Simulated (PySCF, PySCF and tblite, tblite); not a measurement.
**C5H4O2: a path driven as rotation about a bond, and NMR exchange**

How fast is rotation about a bond in C5H4O2 (`O=Cc1ccoc1`), and when do the exchanging lines merge?

Computed with tblite 0.8.0 (tight binding) and PySCF 2.14.0 (DFT, with response routines of our own); each step states its level. Atoms count from 0 throughout.

## (1) The starting structure

11 atoms, charge 0, multiplicity 1; geometry from: force field or distance geometry start.

Bonds of the start (Å): C1–C2 1.43, C1–H7 1.10, C2–C3 1.42, C2–C6 1.39, C3–C4 1.37, C3–H8 1.09, C4–H9 1.08, C4–O5 1.35, C6–H10 1.08, O0–C1 1.23, O5–C6 1.36.

## (2) GFN2-xTB relaxation, start minimum

What the job is given:

```
{"job": {"xc": "GFN2-xTB", "basis": "xTB", "kind": "relax"}, "charge": 0, "multiplicity": 1}
O      2.588900     0.960700     0.440800
C      1.881800     0.022800     0.071900
C      0.452700     0.048200     0.037900
C     -0.464500    -0.962500    -0.369600
C     -1.727300    -0.441700    -0.219000
O     -1.662700     0.837500     0.222400
C     -0.340500     1.134300     0.377700
H      2.353400    -0.928500    -0.229300
H     -0.225900    -1.972400    -0.701100
H     -2.727600    -0.821600    -0.396200
H     -0.123000     2.126000     0.738600
```

Started as:

```console
> OMP_NUM_THREADS=1 python ens_run.py task.json out
```

The driver reads the study from task.json and runs its stages one after another.

What it wrote:

```text
step      E/eV     max force
  0    -566.90393    2.149
  1    -566.95316    2.373
  2    -566.98677    0.436
  3    -566.99115    0.184
  4    -566.99364    0.128
  5    -566.99540    0.113
  6    -566.99617    0.093
  7    -566.99713    0.079
  8    -566.99797    0.102
  9    -566.99851    0.059
 10    -566.99870    0.043
 11    -566.99880    0.035
 12    -566.99892    0.050
 13    -566.99915    0.063
 14    -566.99949    0.063
 15    -566.99985    0.060
 16    -567.00011    0.050
 17    -567.00023    0.029
 18    -567.00028    0.015
 19    -567.00029    0.009
 20    -567.00030    0.008
 21    -567.00031    0.007
 22    -567.00031    0.005
 23    -567.00031    0.003
```

The energy fell by 0.096 eV, and the atoms moved 0.03 Å (root mean square).

## (3) Relaxed scan, rotation

What the job is given:

```
{"job": {"xc": "GFN2-xTB", "basis": "xTB", "coordinate": [["t", [3, 2, 1, 0], 0.25], ["t", [3, 2, 1, 7], 0.25], ["t", [6, 2, 1, 0], 0.25], ["t", [6, 2, 1, 7], 0.25]], "kind": "drive"}, "charge": 0, "multiplicity": 1}
O      2.605795     0.927425     0.425680
C      1.883696     0.026323     0.081656
C      0.432119     0.079780     0.042802
C     -0.465373    -0.956394    -0.355784
C     -1.711804    -0.437898    -0.223704
O     -1.654481     0.832441     0.223589
C     -0.372368     1.142993     0.383325
H      2.296478    -0.949092    -0.243371
H     -0.201011    -1.938180    -0.689637
H     -2.684617    -0.848975    -0.406760
H     -0.123008     2.124248     0.736240
```

What it wrote:

```text
point  coordinate     E/eV
  0    104.700     -566.98511
  1    119.500     -566.94192
  2    134.300     -566.87843
  3    149.400     -566.80882
  4    164.600     -566.75268
  5    179.900     -566.72752
  6    195.300     -566.74164
  7    210.500     -566.78825
  8    225.500     -566.85193
  9    240.500     -566.91420
 10    255.300     -566.95845
 11    269.900     -566.97426
```

The highest point is number 5, 5.9 kcal/mol above the first.

## (4) Nudged elastic band, leg 1

The job, as its differences from that of step 3:

```diff
@@ -1,2 +1,2 @@
-{"job": {"xc": "GFN2-xTB", "basis": "xTB", "coordinate": [["t", [3, 2, 1, 0], 0.25], ["t", [3, 2, 1, 7], 0.25], ["t", [6, 2, 1, 0], 0.25], ["t", [6, 2, 1, 7], 0.25]], "kind": "drive"}, "charge": 0, "multiplicity": 1}
+{"job": {"xc": "GFN2-xTB", "basis": "xTB", "kind": "neb"}, "charge": 0, "multiplicity": 1}
 O      2.605795     0.927425     0.425680
```

What it wrote:

```text
image   E - E0 / eV
  0       0.0000
  1       0.0597
  2       0.1924
  3       0.2736
  4       0.2087
  5       0.0812
  6       0.0255
```

The highest point is number 3, 6.3 kcal/mol above the first.

## (5) Saddle search, leg 1

What the job is given:

```
{"job": {"xc": "GFN2-xTB", "basis": "xTB", "kind": "saddle"}, "charge": 0, "multiplicity": 1}
O      2.571869    -0.159242     1.064161
C      1.897321     0.026112     0.092068
C      0.421348     0.090498     0.057830
C     -0.470626    -1.000530    -0.148892
C     -1.720182    -0.463487    -0.149989
O     -1.667279     0.861439     0.040803
C     -0.374883     1.194005     0.166049
H      2.360250     0.161892    -0.909465
H     -0.197304    -2.028619    -0.264114
H     -2.687665    -0.907670    -0.274196
H     -0.132850     2.225603     0.325745
```

What it wrote:

```text
step      E/eV     max force
  0    -566.72676   0.0517
  1    -566.72790   0.0526
  2    -566.72792   0.0017
lowest wavenumbers (cm-1): -149.8 164.3 227.0 454.2 596.7 599.4
```

Point group C1; 1 imaginary mode, 150i cm⁻¹, carried by O0, H7, C1. Steps downhill from it reached both ends.

## (6) DFT refinement, start: PBE0-D3(BJ)/def2-SVP

What the job is given:

```
{"job": {"xc": "PBE0", "basis": "def2-SVP", "kind": "refine"}, "charge": 0, "multiplicity": 1}
O      2.605795     0.927425     0.425680
C      1.883696     0.026323     0.081656
C      0.432119     0.079780     0.042802
C     -0.465373    -0.956394    -0.355784
C     -1.711804    -0.437898    -0.223704
O     -1.654481     0.832441     0.223589
C     -0.372368     1.142993     0.383325
H      2.296478    -0.949092    -0.243371
H     -0.201011    -1.938180    -0.689637
H     -2.684617    -0.848975    -0.406760
H     -0.123008     2.124248     0.736240
```

What it wrote:

```text
step      E/eV     max force
  0     -9325.84960   0.6970
  1     -9325.88026   0.1666
  2     -9325.88102   0.0122
```

It took 23 s on 1 thread of Arm Neoverse V1, shared host; peak memory 0.55 GiB.

The energy fell by 0.031 eV, and the atoms moved 0.03 Å (root mean square).

DFT refinement, saddle of leg 1: PBE0-D3(BJ)/def2-SVP:

What the job is given:

```
{"job": {"xc": "PBE0", "basis": "def2-SVP", "kind": "refine"}, "charge": 0, "multiplicity": 1}
O      2.548751    -0.190742     1.071958
C      1.896890     0.024385     0.090803
C      0.422789     0.099648     0.040101
C     -0.466196    -0.996211    -0.152481
C     -1.717850    -0.464968    -0.139933
O     -1.668780     0.860857     0.044705
C     -0.376733     1.200073     0.153704
H      2.380670     0.172862    -0.898778
H     -0.192899    -2.023330    -0.276436
H     -2.684146    -0.915816    -0.247510
H     -0.142496     2.233242     0.313867
```

What it wrote:

```text
step      E/eV     max force
  0     -9325.45936   0.6856
  1     -9325.49260   0.1656
  2     -9325.49343   0.0291
  3     -9325.49346   0.0036
```

Wall time 30 s (1 thread of Arm Neoverse V1, shared host); peak memory 0.55 GiB.

The energy fell by 0.034 eV, and the atoms moved 0.03 Å (root mean square).

**DFT refinement, end: PBE0-D3(BJ)/def2-SVP**

What the job is given:

```
{"job": {"xc": "PBE0", "basis": "def2-SVP", "kind": "refine"}, "charge": 0, "multiplicity": 1}
O      2.548082    -0.962266     0.221217
C      1.885135     0.035874     0.105266
C      0.434995     0.081136     0.014439
C     -0.474737    -1.020401     0.044632
C     -1.712635    -0.480118    -0.071958
O     -1.640512     0.863335    -0.171605
C     -0.354564     1.198967    -0.119846
H      2.356162     1.038791     0.056697
H     -0.208836    -2.052041     0.140456
H     -2.689958    -0.919420    -0.097019
H     -0.106002     2.240416    -0.185585
```

What it wrote:

```text
step      E/eV     max force
  0     -9325.87917   0.6816
  1     -9325.90795   0.1712
  2     -9325.90868   0.0117
```

Run time: 23 s. Hardware: 1 thread of Arm Neoverse V1, shared host; peak memory 0.55 GiB.

Relaxing gained 0.030 eV and moved the atoms by 0.02 Å on average (rms).

## (7) Shieldings, start: B3LYP/pcSseg-1

What the job is given:

```
{"job": {"kind": "nmr", "xc": "B3LYP", "basis": "pcSseg-1", "pop": false}, "charge": 0, "multiplicity": 1}
O      2.590602     0.955581     0.432789
C      1.896529     0.031906     0.084052
C      0.432098     0.067876     0.038792
C     -0.475986    -0.970263    -0.361270
C     -1.721789    -0.443480    -0.226439
O     -1.646589     0.832874     0.223929
C     -0.356378     1.137616     0.382247
H      2.347942    -0.941745    -0.237077
H     -0.223476    -1.972377    -0.702504
H     -2.721996    -0.830153    -0.402042
H     -0.115531     2.134835     0.741560
```

What it wrote:

```text
coarse grid: 10088 points
cycle   1  E = -343.0878040948  dE =  1.410e+00  |g| = 8.929e-01  |ddm| = 3.245e+00
cycle   2  E = -342.4846074454  dE =  6.032e-01  |g| = 1.927e+00  |ddm| = 3.673e+00
cycle   3  E = -343.2330473636  dE = -7.484e-01  |g| = 2.215e-01  |ddm| = 3.079e+00
cycle   4  E = -343.2410457848  dE = -7.998e-03  |g| = 1.214e-01  |ddm| = 2.881e-01
cycle   5  E = -343.2440306237  dE = -2.985e-03  |g| = 2.602e-02  |ddm| = 1.035e-01
cycle   6  E = -343.2441766691  dE = -1.460e-04  |g| = 1.065e-02  |ddm| = 2.988e-02
cycle   7  E = -343.2441985608  dE = -2.189e-05  |g| = 4.567e-03  |ddm| = 1.116e-02
cycle   8  E = -343.2442027797  dE = -4.219e-06  |g| = 1.033e-03  |ddm| = 4.121e-03
final grid: 99944 points
cycle   9  E = -343.3192980486  dE = -2.157e-05  |g| = 7.343e-03  |ddm| = 2.168e-02
cycle  10  E = -343.3192687234  dE =  2.933e-05  |g| = 1.444e-02  |ddm| = 1.762e-02
cycle  11  E = -343.3193082317  dE = -3.951e-05  |g| = 1.940e-03  |ddm| = 1.327e-02
cycle  12  E = -343.3193089982  dE = -7.665e-07  |g| = 2.805e-04  |ddm| = 1.794e-03
cycle  13  E = -343.3193090113  dE = -1.308e-08  |g| = 1.180e-04  |ddm| = 2.667e-04
cycle  14  E = -343.3193090141  dE = -2.800e-09  |g| = 2.838e-05  |ddm| = 1.124e-04
cycle  15  E = -343.3193090142  dE = -1.456e-10  |g| = 1.062e-05  |ddm| = 3.573e-05
converged SCF energy = -343.3193090142

GIAO shielding tensors (ppm)
atom      isotropic    diamagn.    paramagn.     s11        s22        s33       span
  0 O     -327.456     398.901    -726.356   -930.337   -417.885    365.855   1296.191
  1 C       -7.814     241.721    -249.535   -100.967     -9.795     87.321    188.288
  2 C       45.825     262.426    -216.601    -27.711     35.101    130.086    157.797
  3 C       62.646     251.666    -189.020    -24.184     55.497    156.627    180.811
  4 C       30.938     253.255    -222.317    -45.669     39.888     98.597    144.266
  5 O       17.486     397.322    -379.836   -125.724    -80.694    258.875    384.599
  6 C       27.776     252.215    -224.438    -45.338     21.849    106.818    152.156
  7 H       21.443      27.330      -5.887     18.593     21.774     23.963      5.370
  8 H       24.681      31.687      -7.006     23.416     24.823     25.803      2.387
  9 H       24.071      29.574      -5.502     21.310     25.335     25.570      4.260
 10 H       23.289      31.047      -7.758     20.200     24.296     25.371      5.171
```

Wall time 11 s (1 thread of Arm Neoverse V1, shared host); peak memory 0.77 GiB.

This run: HOMO -7.07 eV, LUMO -1.76 eV; dipole 3.13 D.

(Continued in part 2 of 2.)
